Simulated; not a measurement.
# W2CSe2: the cost of one run

Method: DFT PBE+D3(BJ), scalar-relativistic, plane waves, PAW.

## Step 1: The system as given

Symmetry: P-3m1, No. 164, trigonal system. The conventional cell has a = 3.150 Å, b = 3.150 Å, c = 23.506 Å, α = 90.00°, β = 90.00°, γ = 120.00°. W (site symmetry 3m) is surrounded by 3 C at 2.22 Å and 3 Se at 2.69 Å. C (site symmetry -3m) has 6 W at 2.22 Å as nearest neighbours. Se (site symmetry 3m) has 3 W at 2.69 Å as nearest neighbours.

Coordinates:

```
W C Se
1.0
     3.14956    0.00000    0.00000
    -1.57478    2.72760    0.00000
     0.00000    0.00000   23.50573
W C Se
2 1 2
Direct
  0.33333 0.66667 0.55403
  0.66667 0.33333 0.44597
  0.00000 0.00000 0.50000
  0.66667 0.33333 0.63839
  0.33333 0.66667 0.36161
```

Free-standing sheet.

## Step 2: Relaxing the sheet and its cell in the plane

input.yaml

```yaml
crystal:
  lattice:
    - [3.14956, 0.0, 0.0]
    - [-1.57478, 2.72759897, 0.0]
    - [0.0, 0.0, 23.5057288899]
  atoms:
    - { symbol: W, position: [0.33333333, 0.66666667, 0.5540301877] }
    - { symbol: W, position: [0.66666667, 0.33333333, 0.4459698123] }
    - { symbol: C, position: [0.0, 0.0, 0.5] }
    - { symbol: Se, position: [0.66666667, 0.33333333, 0.6383860275] }
    - { symbol: Se, position: [0.33333333, 0.66666667, 0.3616139725] }
basis:
  ecutwfc: 420.0
  fft_grid_basis: typed
kpoints:
  mp_grid: { grid: [12, 12, 1] }
hamiltonian:
  xc: pbe
  dispersion: d3bj
  pseudopotentials: { kind: paw }
scf:
  occupations: { method: gaussian, width: 0.05 }
output:
  forces: true
  eigenvalues: true
  stress: true
efield:
  axis: 3
  dipole_correction: true
  ramp_width: 0.04
relax:
  adjacent_minimum: "off"
  f_tol: 0.02
  max_steps: 60
  cell: { fix: [c, alpha, beta], stress_tol: 0.05 }
```

On the command line:

```
> dft run input.yaml --threads 1 --pin off --max-ram 2211MiB --backend cpu --events-out ev --progress --plain --runs-dir out
```

Q: Estimate wall time and peak memory on 1 thread of Arm Neoverse N1, shared host.

About 4.6 min, with a peak of 0.48 GiB.
